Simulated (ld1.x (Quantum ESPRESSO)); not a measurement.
# Pseudopotential generation for neodymium: TM, PBE

Do these settings give a usable potential? It is generated, then checked for transferability, scattering, ghosts and hardness.

The numbers are computed with ld1.x (Quantum ESPRESSO) 7.5 (PBE, scalar-relativistic, spin-unpolarised reference atom).

**1. The design**

The settings as typed:

```
element                 : neodymium (Nd, Z = 60)
type                    : norm-conserving Troullier–Martins (Kleinman–Bylander form)
frozen core             : [Xe]
valence charge          : 6
reference configuration : 4f4 5d0 6s1.5 6p0.5
partial waves           : 6s (bound): rc 4.05 bohr; 6p (bound): rc 4.15 bohr; 5d (bound, empty): rc 2.55 bohr; 4f (bound): rc 0.90 bohr
local potential         : all-electron potential smoothed inside 1.35 bohr (lloc = -1)
core correction         : Bessel-smoothed model core inside 0.80 bohr
```

An earlier all-electron run gives the scale for the radii.

All-electron outer shells of the reference configuration (PBE, scalar-relativistic, ld1.x):

```
shell  level (eV)  outermost node (bohr)  outermost maximum (bohr)
   5s      -41.09                   0.72                      1.32
   5p      -22.71                   0.77                      1.50
   6s       -3.85                   1.77                      3.78
   5d       -2.39                   0.88                      2.21
   4f       -2.36                      –                      0.67
   6p       -1.52                   2.13                      4.98
```

**2. Generation**

Nd.in

```
 &input
   title='Nd', zed=60., rel=1, dft='PBE', iswitch=3,
   config='[Xe] 4f4 5d0 6s1.5 6p0.5',
   nld=4, rlderiv=4.50, eminld=-2.0, emaxld=5.0, deld=0.02
 /
 &inputp
   pseudotype=2, tm=.true., lloc=-1, rcloc=1.35,
   nlcc=.true., new_core_ps=.true., rcore=0.80,
   file_pseudopw='Nd.UPF', file_wfcaegen='ae.wfc', file_wfcncgen='nc.wfc', file_beta='beta', file_chi='chi'
 /
4
6S  1  0   1.50   0.00  4.05  4.05  0.0
6P  2  1   0.50   0.00  4.15  4.15  0.0
5D  3  2   0.00   0.00  2.55  2.55  0.0
4F  4  3   4.00   0.00  0.90  0.90  0.0
 &test
   configts(1)='4f4 5d0 6s1.5 6p0.5'
 /
```

The run is started by

```bash
ld1.x < Nd.in > Nd.out
```

What the program wrote to Nd.out (without the banner and most projector matrices):

```text
     Program LD1 v.7.5
     --------------------------- All-electron run ----------------------------

     Nd
     scalar relativistic calculation

     atomic number is 60.00
     dft =PBE   lsd =0 sic =0 latt =0  beta=0.20 tr2=1.0E-14
     Exchange-correlation= PBE
                           (   1   4   3   4   0   0   0)
     mesh =1257 r(mesh) = 100.04854 a.u. xmin = -7.00 dx = 0.01250
     1 Ry =  13.60569312 eV, c = 137.03599908

     n l     nl                  e(Ry)          e(Ha)          e(eV)
     1 0     1S 1( 2.00)     -3190.1635     -1595.0818    -43404.3862
     2 0     2S 1( 2.00)      -516.0225      -258.0112     -7020.8434
     2 1     2P 1( 6.00)      -461.2740      -230.6370     -6275.9525
     3 0     3S 1( 2.00)      -111.9870       -55.9935     -1523.6607
     3 1     3P 1( 6.00)       -94.7235       -47.3618     -1288.7793
     4 0     4S 1( 2.00)       -22.3052       -11.1526      -303.4784
     4 1     4P 1( 6.00)       -16.6524        -8.3262      -226.5670
     3 2     3D 1(10.00)       -70.7848       -35.3924      -963.0763
     5 0     5S 1( 2.00)        -3.0202        -1.5101       -41.0926
     5 1     5P 1( 6.00)        -1.6693        -0.8347       -22.7122
     4 2     4D 1(10.00)        -8.6195        -4.3097      -117.2742
     4 3     4F 1( 4.00)        -0.1731        -0.0865        -2.3548
     5 2     5D 1( 0.00)        -0.1755        -0.0878        -2.3883
     6 0     6S 1( 1.50)        -0.2829        -0.1415        -3.8493
     6 1     6P 1( 0.50)        -0.1117        -0.0559        -1.5202

     final scf error:  4.8E-15 reached in  40 iterations

     Etot =  -19247.891667 Ry,   -9623.945833 Ha, -261880.907283 eV

     Ekin =   20487.030162 Ry,   10243.515081 Ha,  278740.245382 eV
     Encl =  -46746.592683 Ry,  -23373.296341 Ha, -636019.794589 eV
     Eh   =    7455.892210 Ry,    3727.946105 Ha,  101442.581374 eV
     Exc  =    -444.221356 Ry,    -222.110678 Ha,   -6043.939450 eV

     normalization and overlap integrals

     s(1S/1S) =  1.000000  <r> =   0.0236  <r2> =    0.0008  r(max) =   0.0151
     s(2S/2S) =  1.000000  <r> =   0.1010  <r2> =    0.0120  r(max) =   0.0857
     s(2P/2P) =  1.000000  <r> =   0.0888  <r2> =    0.0096  r(max) =   0.0693
     s(3S/3S) =  1.000000  <r> =   0.2663  <r2> =    0.0810  r(max) =   0.2449
     s(3P/3P) =  1.000000  <r> =   0.2645  <r2> =    0.0811  r(max) =   0.2389
     s(4S/4S) =  1.000000  <r> =   0.6073  <r2> =    0.4161  r(max) =   0.5659
     s(4P/4P) =  1.000000  <r> =   0.6431  <r2> =    0.4703  r(max) =   0.5875
     s(3D/3D) =  1.000000  <r> =   0.2417  <r2> =    0.0688  r(max) =   0.1956
     s(5S/5S) =  1.000000  <r> =   1.4728  <r2> =    2.4400  r(max) =   1.3240
     s(5P/5P) =  1.000000  <r> =   1.7270  <r2> =    3.3902  r(max) =   1.5003
     s(4D/4D) =  1.000000  <r> =   0.7071  <r2> =    0.5803  r(max) =   0.6176
     s(4F/4F) =  1.000000  <r> =   1.1229  <r2> =    1.8041  r(max) =   0.6657
     s(5D/5D) =  1.000000  <r> =   3.2230  <r2> =   12.8715  r(max) =   2.2104
     s(6S/6S) =  1.000000  <r> =   4.3924  <r2> =   21.8799  r(max) =   3.7835
     s(6P/6P) =  1.000000  <r> =   6.0255  <r2> =   41.5916  r(max) =   4.9811

     ------------------------ End of All-electron run ------------------------

     --------------------- Generating NC pseudopotential ---------------------

      Generating local potential from pseudized AE potential:
      Matching radius rcloc =   1.3500

      Local pseudo, rcloc= 1.358 Estimated cut-off energy=    13.39 Ry

      Computing core charge for nlcc:

       r > 0.80 : true rho core
      Core charge pseudized with two Bessel functions
      Integrated core pseudo-charge :  35.58

      Wfc   6S  rcut= 4.078  Using Troullier-Martins method

      Wfc   6P  rcut= 4.181  Using Troullier-Martins method

      Wfc   5D  rcut= 2.536  Using Troullier-Martins method

      Wfc   4F  rcut= 0.910  Using Troullier-Martins method

     ------------------- End of pseudopotential generation -------------------

     [... the all-electron block is printed once more ...]


     Computing logarithmic derivative in   4.47911
     Computing logarithmic derivative in   4.47911
     Computing the partial wave expansion
     R is outside the sphere for l=    0 j= 0.00
     R is outside the sphere for l=    1 j= 0.00
     R is outside the sphere for l=    2 j= 0.00
     R is outside the sphere for l=    3 j= 0.00

     ---------------------- Testing the pseudopotential ----------------------

     Nd
     scalar relativistic calculation

     atomic number is 60.00   valence charge is  6.00
     dft =PBE   lsd =0 sic =0 latt =0  beta=0.20 tr2=1.0E-14
     mesh =1257 r(mesh) = 100.04854 xmin = -7.00 dx = 0.01250

     n l     nl             e AE (Ry)        e PS (Ry)    De AE-PS (Ry)
     4 3     4F   1( 4.00)       -0.17308       -0.17281       -0.00027
     3 2     5D   1( 0.00)       -0.17554       -0.17554       -0.00000
     1 0     6S   1( 1.50)       -0.28292       -0.28292        0.00000
     2 1     6P   1( 0.50)       -0.11173       -0.11173       -0.00000

     eps = 1.2E-15  iter =  9

     Etot =  -19247.891667 Ry,   -9623.945833 Ha, -261880.907283 eV
     Etotps =  -125.559250 Ry,     -62.779625 Ha,   -1708.320625 eV

     Ekin =     101.113190 Ry,      50.556595 Ha,    1375.715040 eV
     Encl =     -79.798014 Ry,     -39.899007 Ha,   -1085.707295 eV
     Ehrt =      18.213466 Ry,       9.106733 Ha,     247.806826 eV
     Ecxc =    -118.239269 Ry,     -59.119634 Ha,   -1608.727205 eV
     (Ecc =    -106.495770 Ry,     -53.247885 Ha,   -1448.948771 eV)
     Epseu=     -46.848623 Ry,     -23.424312 Ha,    -637.407991 eV

     ---------------------- End of pseudopotential test ----------------------
```

Wall time 2.7 s (1 thread of Neoverse-V1, shared host). (Generation and the later configuration tests together.)

All-electron and pseudo partial waves u(r) = r·R(r), from the program's wave files:

```tsv
r (bohr)	6p AE	6p PS	6s AE	6s PS
0.208	-0.0694	0.0013	-0.1036	0.0134
0.415	0.0873	0.0053	0.1352	0.0275
0.622	0.0753	0.0118	0.0762	0.0431
0.830	-0.0441	0.0210	-0.1210	0.0610
1.038	-0.1415	0.0329	-0.2362	0.0823
1.245	-0.1837	0.0472	-0.2415	0.1076
1.453	-0.1779	0.0642	-0.1712	0.1381
1.660	-0.1396	0.0836	-0.0634	0.1742
1.868	-0.0825	0.1057	0.0557	0.2164
2.075	-0.0175	0.1303	0.1686	0.2637
2.282	0.0490	0.1574	0.2677	0.3148
2.490	0.1132	0.1870	0.3502	0.3671
2.698	0.1727	0.2188	0.4154	0.4171
2.905	0.2260	0.2520	0.4643	0.4608
3.113	0.2734	0.2862	0.4994	0.4959
3.320	0.3145	0.3197	0.5223	0.5205
3.528	0.3500	0.3515	0.5354	0.5349
3.735	0.3796	0.3799	0.5402	0.5401
3.943	0.4040	0.4040	0.5378	0.5378
4.150	0.4232	0.4232	0.5296	0.5296
4.358	0.4376	0.4376	0.5166	0.5166
4.565	0.4475	0.4475	0.4998	0.4998
4.773	0.4533	0.4533	0.4800	0.4800
4.980	0.4556	0.4556	0.4582	0.4582
5.188	0.4545	0.4545	0.4347	0.4347
5.395	0.4506	0.4506	0.4105	0.4105
```

**3. Testing the new file in other configurations**

Nd.test.in

```
 &input
   title='Nd', zed=60., rel=1, dft='PBE', iswitch=2,
   config='[Xe] 4f4 5d0 6s1.5 6p0.5'
 /
 &test
   file_pseudo='Nd.UPF', nconf=8,
   configts(1)='4f4 5d0 6s1.5 6p0.5',
   configts(2)='4f4 5d0 6s2 6p0',
   configts(3)='4f4 5d0 6s1 6p0',
   configts(4)='4f4 5d0 6s0 6p0',
   configts(5)='4f4 5d0.5 6s1.5 6p0',
   configts(6)='4f4 5d1 6s0 6p0',
   configts(7)='4f3 5d0 6s2 6p0',
   configts(8)='4f4 5d0 6s0 6p2'
 /
```

The run is started by

```bash
ld1.x < Nd.test.in > Nd.test.out
```

Nd.test.out, the pseudopotential blocks, each with the warnings that came before it:

```text
     ---------------------- Testing the pseudopotential ----------------------

     Nd
     scalar relativistic calculation

     atomic number is 60.00   valence charge is  6.00
     dft =PBE   lsd =0 sic =0 latt =0  beta=0.20 tr2=1.0E-14
     mesh =1257 r(mesh) = 100.04854 xmin = -7.00 dx = 0.01250

     n l     nl             e AE (Ry)        e PS (Ry)    De AE-PS (Ry)
     4 3     4F   1( 4.00)       -0.17308       -0.17281       -0.00027
     3 2     5D   1( 0.00)       -0.17554       -0.17554       -0.00000
     1 0     6S   1( 1.50)       -0.28292       -0.28292        0.00000
     2 1     6P   1( 0.50)       -0.11173       -0.11173       -0.00000

     eps = 9.1E-15  iter =  7

     Etot =  -19247.891667 Ry,   -9623.945833 Ha, -261880.907283 eV
     Etotps =  -125.559251 Ry,     -62.779626 Ha,   -1708.320638 eV

     Ekin =     101.113188 Ry,      50.556594 Ha,    1375.715006 eV
     Encl =     -79.798014 Ry,     -39.899007 Ha,   -1085.707292 eV
     Ehrt =      18.213466 Ry,       9.106733 Ha,     247.806828 eV
     Ecxc =    -118.239269 Ry,     -59.119634 Ha,   -1608.727204 eV
     (Ecc =    -106.495770 Ry,     -53.247885 Ha,   -1448.948771 eV)
     Epseu=     -46.848622 Ry,     -23.424311 Ha,    -637.407976 eV

     ---------------------- End of pseudopotential test ----------------------

     ---------------------- Testing the pseudopotential ----------------------

     Nd
     [...]
     n l     nl             e AE (Ry)        e PS (Ry)    De AE-PS (Ry)
     4 3     4F   1( 4.00)       -0.12871       -0.12653       -0.00218
     3 2     5D   1( 0.00)       -0.14092       -0.13980       -0.00112
     1 0     6S   1( 2.00)       -0.25737       -0.25706       -0.00031
     2 1     6P   1( 0.00)       -0.09054       -0.09082        0.00028

     eps = 8.9E-15  iter = 15

     Etot =  -19247.976098 Ry,   -9623.988049 Ha, -261882.056035 eV
     Etotps =  -125.643579 Ry,     -62.821790 Ha,   -1709.467983 eV
     dEtot_ae =      -0.084432 Ry
     dEtot_ps =      -0.084328 Ry,   Delta E=      -0.000103 Ry

     [...]
     ---------------------- End of pseudopotential test ----------------------

     Warning: n=2, l=1 expected 0 nodes, found 1
     ---------------------- Testing the pseudopotential ----------------------

     Nd
     [...]
     n l     nl             e AE (Ry)        e PS (Ry)    De AE-PS (Ry)
     4 3     4F   1( 4.00)       -0.56207       -0.55912       -0.00295
     3 2     5D   1( 0.00)       -0.53759       -0.53825        0.00066
     1 0     6S   1( 1.00)       -0.60255       -0.60345        0.00090
     2 1     6P   1( 0.00)       -0.38499       -0.46280        0.07780  !

     eps = 7.8E-15  iter =  7

     Etot =  -19247.549946 Ry,   -9623.774973 Ha, -261876.257938 eV
     Etotps =  -125.217166 Ry,     -62.608583 Ha,   -1703.666329 eV
     dEtot_ae =       0.341721 Ry
     dEtot_ps =       0.342085 Ry,   Delta E=      -0.000365 Ry

     [...]
     ---------------------- End of pseudopotential test ----------------------

     ---------------------- Testing the pseudopotential ----------------------

     Nd
     [...]
     n l     nl             e AE (Ry)        e PS (Ry)    De AE-PS (Ry)
     4 3     4F   1( 4.00)       -1.07123       -1.07158        0.00036
     3 2     5D   1( 0.00)       -0.99726       -1.00471        0.00745  !
     1 0     6S   1( 0.00)       -0.98448       -0.99117        0.00670  !
     2 1     6P   1( 0.00)       -0.70745       -0.70745        0.00000

     eps = 9.2E-16  iter =  7

     Etot =  -19246.757139 Ry,   -9623.378569 Ha, -261865.471244 eV
     Etotps =  -124.421304 Ry,     -62.210652 Ha,   -1692.838077 eV
     dEtot_ae =       1.134528 Ry
     dEtot_ps =       1.137947 Ry,   Delta E=      -0.003419 Ry

     [...]
     ---------------------- End of pseudopotential test ----------------------

     ---------------------- Testing the pseudopotential ----------------------

     Nd
     [...]
     n l     nl             e AE (Ry)        e PS (Ry)    De AE-PS (Ry)
     4 3     4F   1( 4.00)       -0.08461       -0.07516       -0.00945  !
     3 2     5D   1( 0.50)       -0.11447       -0.11213       -0.00234
     1 0     6S   1( 1.50)       -0.24048       -0.24077        0.00029
     2 1     6P   1( 0.00)       -0.08205       -0.08339        0.00134

     eps = 3.6E-16  iter = 14

     Etot =  -19247.915433 Ry,   -9623.957716 Ha, -261881.230634 eV
     Etotps =  -125.581927 Ry,     -62.790964 Ha,   -1708.629167 eV
     dEtot_ae =      -0.023766 Ry
     dEtot_ps =      -0.022676 Ry,   Delta E=      -0.001089 Ry

     [...]
     ---------------------- End of pseudopotential test ----------------------

     ---------------------- Testing the pseudopotential ----------------------

     Nd
     [...]
     n l     nl             e AE (Ry)        e PS (Ry)    De AE-PS (Ry)
     4 3     4F   1( 4.00)       -0.43458       -0.41103       -0.02355  !
     3 2     5D   1( 1.00)       -0.45042       -0.44565       -0.00477
     1 0     6S   1( 0.00)       -0.54293       -0.54430        0.00138
     2 1     6P   1( 0.00)       -0.34061       -0.34369        0.00308

     eps = 3.0E-16  iter = 11

     Etot =  -19247.470955 Ry,   -9623.735477 Ha, -261875.183201 eV
     Etotps =  -125.134355 Ry,     -62.567178 Ha,   -1702.539635 eV
     dEtot_ae =       0.420712 Ry
     dEtot_ps =       0.424896 Ry,   Delta E=      -0.004184 Ry

     [...]
     ---------------------- End of pseudopotential test ----------------------

     Warning: n=4, l=3 expected 0 nodes, found 1
     ---------------------- Testing the pseudopotential ----------------------

     Nd
     [...]
     n l     nl             e AE (Ry)        e PS (Ry)    De AE-PS (Ry)
     4 3     4F   1( 3.00)       -1.12236       -1.36604        0.24368  !
     3 2     5D   1( 0.00)       -0.73900       -0.79885        0.05985  !
     1 0     6S   1( 2.00)       -0.71219       -0.71374        0.00155
     2 1     6P   1( 0.00)       -0.45753       -0.45753        0.00000

     eps = 1.0E-15  iter =  9

     Etot =  -19247.374456 Ry,   -9623.687228 Ha, -261873.870276 eV
     Etotps =  -124.942202 Ry,     -62.471101 Ha,   -1699.925261 eV
     dEtot_ae =       0.517210 Ry
     dEtot_ps =       0.617049 Ry,   Delta E=      -0.099838 Ry

     [...]
     ---------------------- End of pseudopotential test ----------------------

     BEWARE! Errors in PS-KS equations
     Warning: n=1, l=0 expected 0 nodes, found 4
     Warning: n=3, l=2 expected 0 nodes, found 2
     ---------------------- Testing the pseudopotential ----------------------

     Nd
     [...]
     n l     nl             e AE (Ry)        e PS (Ry)    De AE-PS (Ry)
     4 3     4F   1( 4.00)       -0.29599       -0.00041       -0.29559  !
     3 2     5D   1( 0.00)       -0.26891       -0.26891        0.00000
     1 0     6S   1( 0.00)       -0.34713       -0.34713        0.00000
     2 1     6P   1( 2.00)       -0.16395       -0.30465        0.14070  !

     eps = 2.1E-15  iter = 74

     Etot =  -19247.625972 Ry,   -9623.812986 Ha, -261877.292326 eV
     Etotps =  -107.106697 Ry,     -53.553349 Ha,   -1457.260855 eV
     dEtot_ae =       0.265694 Ry
     dEtot_ps =      18.452554 Ry,   Delta E=     -18.186859 Ry

     [...]
     ---------------------- End of pseudopotential test ----------------------
```

1 test gave no usable energy difference (4f4 5d0 6s0 6p2).

The tests as a table, with energies relative to 4f4 5d0 6s1.5 6p0.5. A star marks tests that logged a warning.

| valence configuration | charge | ΔE all-electron (eV) | error AE − PS (meV) |
| --- | --- | --- | --- |
| 4f4 5d0 6s2 6p0 | 0 | -1.149 | -1.4 |
| 4f4 5d0 6s1 6p0 * | +1 | 4.649 | -5.0 |
| 4f4 5d0 6s0 6p0 | +2 | 15.436 | -47 |
| 4f4 5d0.5 6s1.5 6p0 | 0 | -0.323 | -15 |
| 4f4 5d1 6s0 6p0 | +1 | 5.724 | -57 |
| 4f3 5d0 6s2 6p0 * | +1 | 7.037 | -1358 |

**4. Does it scatter like the atom?**

Taken from the files of the generation run. The phase is arctan(r·u′/u) with u = r·R, unwrapped, with energies in Ry. A pole is an energy at which the radial function vanishes at the test radius. The pseudo phase is shifted by a multiple of π to meet the all-electron one at the reference energy. Levels narrower than the energy grid can be missing from the poles. The last column is the largest difference on the grid between −1 and +1 Ry.

```tsv
channel	radius (bohr)	reference (Ry)	poles AE	poles PS	window around the reference with phases within 0.05 rad (Ry)	largest difference near zero (rad)
s	4.48	-0.28	0.29, 3.27	-1.31, 0.29, 2.95	-1.3 to 1.3	0.005
p	4.48	-0.11	-1.67, 0.88, 4.05	0.48, 1.40, 4.74	-1.6 to 0.1	2.931
d	4.48	-0.18	-0.01, 2.03	-0.01, 1.98, 4.81	below 0.8	0.050
f	4.48	-0.17	-0.17, 1.46, 3.88	-0.17, 1.47, 3.93	below 2.3	0.006
```

Phases (rad) along the scan:

```tsv
E (Ry)	p AE	p PS	d AE	d PS
-2.00	1.392	-1.743	1.408	1.408
-1.52	-1.754	-1.774	1.382	1.382
-1.04	-1.821	-1.829	1.335	1.335
-0.56	-1.957	-1.965	1.201	1.201
-0.08	-2.841	-2.842	-1.437	-1.438
0.40	-4.496	-4.608	-1.906	-1.909
0.88	-4.713	-7.643	-3.470	-3.519
1.36	-4.827	-7.846	-4.518	-4.528
1.84	-5.014	-7.936	-4.676	-4.684
2.32	-6.550	-8.057	-4.759	-4.773
2.80	-7.625	-8.638	-4.852	-4.893
3.28	-7.766	-10.653	-5.114	-5.647
3.76	-7.828	-10.877	-7.267	-7.614
4.24	-7.870	-10.950	-7.696	-7.778
4.72	-7.912	-10.994	-7.788	-7.844
```

**5. Cutoff and ghost test in a Bessel basis**

A separate test, outside the generator: the pseudo-atom's Hamiltonian at the reference potential is diagonalised in spherical Bessel functions j_l(qr) that vanish at 20 bohr, with q² up to the cutoff.

All-electron valence levels (Ry): 6s -0.2829, 6p -0.1117, 5d -0.1755, 4f -0.1731. The lowest levels of each channel (Ry) by cutoff; the last column sums, over occupied levels, occupation times the distance from the level at 400 Ry. A positive value at high cutoff is not a bound level.

```tsv
cutoff (Ry)	s #1	s #2	s #3	p #1	p #2	d #1	f #1	Σ f·Δε (mRy)
8	-9.2496	-0.2828	-0.0152	-2.4686	-0.1117	-0.1569	0.0739	987.4
15	-12.2200	-0.2829	-0.0156	-5.0761	-0.1117	-0.1751	0.0739	987.2
25	-13.8220	-0.3687	-0.2829	-6.5663	-0.1117	-0.1755	0.0739	987.1
40	-14.3981	-1.0962	-0.2829	-7.1775	-0.1117	-0.1756	0.0739	987.1
55	-14.4732	-1.2674	-0.2829	-7.2997	-0.1117	-0.1756	0.0739	987.1
90	-14.4859	-1.3089	-0.2829	-7.3234	-0.1117	-0.1756	0.0739	987.0
120	-14.4861	-1.3097	-0.2829	-7.3238	-0.1117	-0.1756	0.0738	986.8
180	-14.4861	-1.3097	-0.2829	-7.3238	-0.1117	-0.1756	0.0732	984.3
260	-14.4861	-1.3097	-0.2829	-7.3238	-0.1117	-0.1756	-0.1469	104.0
400	-14.4861	-1.3097	-0.2829	-7.3238	-0.1117	-0.1756	-0.1729	0.0
```

The sum stays within 10 mRy only somewhere over 300 Ry and within 1 mRy only somewhere over 300 Ry. The sum leaves out empty levels, which can need more. Ghost test: ghost states, bound below the all-electron valence or empty levels of the same l: s at -197.1 eV, p at -99.6 eV, s at -17.8 eV.

**6. Results**

```
                                                quantity                                                                             value
               cutoffs for 10 and 1 mRy, occupied levels                                                       over 300 Ry and over 300 Ry
                                            bound ghosts                                   s at -197.09 eV, p at -99.65 eV, s at -17.82 eV
                            largest test error (AE − PS)  -1358 meV, for 4f3 5d0 6s2 6p0 (one of 3 tests with a warning) (1 test unsolved)
largest phase difference near zero energy, channels read                                                                         2.931 rad
```

**Reading.** It has a bound ghost (s, p), a state that the atom doesn't have, and that rules the file out. By total energies transferability is poor: the largest error is 1358 meV on 7.0 eV, for 4f3 5d0 6s2 6p0. Of the tests 1 gave no usable energy difference, which is a warning in itself. The potential is very hard: the looser tolerance needs over 300 Ry. The slowest occupied level is 4f: taken alone it needs over 300 Ry to come within 1 mRy, against 6 Ry or less for 6s. Near zero energy the largest phase difference among the channels read is 2.93 rad, in the p channel. A step near π is an extra or missing state, not a misfit of shape. The pseudo curves have poles with no partner nearby in the atom's: s at -1.31 Ry, p at 0.48 Ry. At positive energy that is a spurious or a displaced resonance. All of this concerns the isolated atom, not yet a solid.
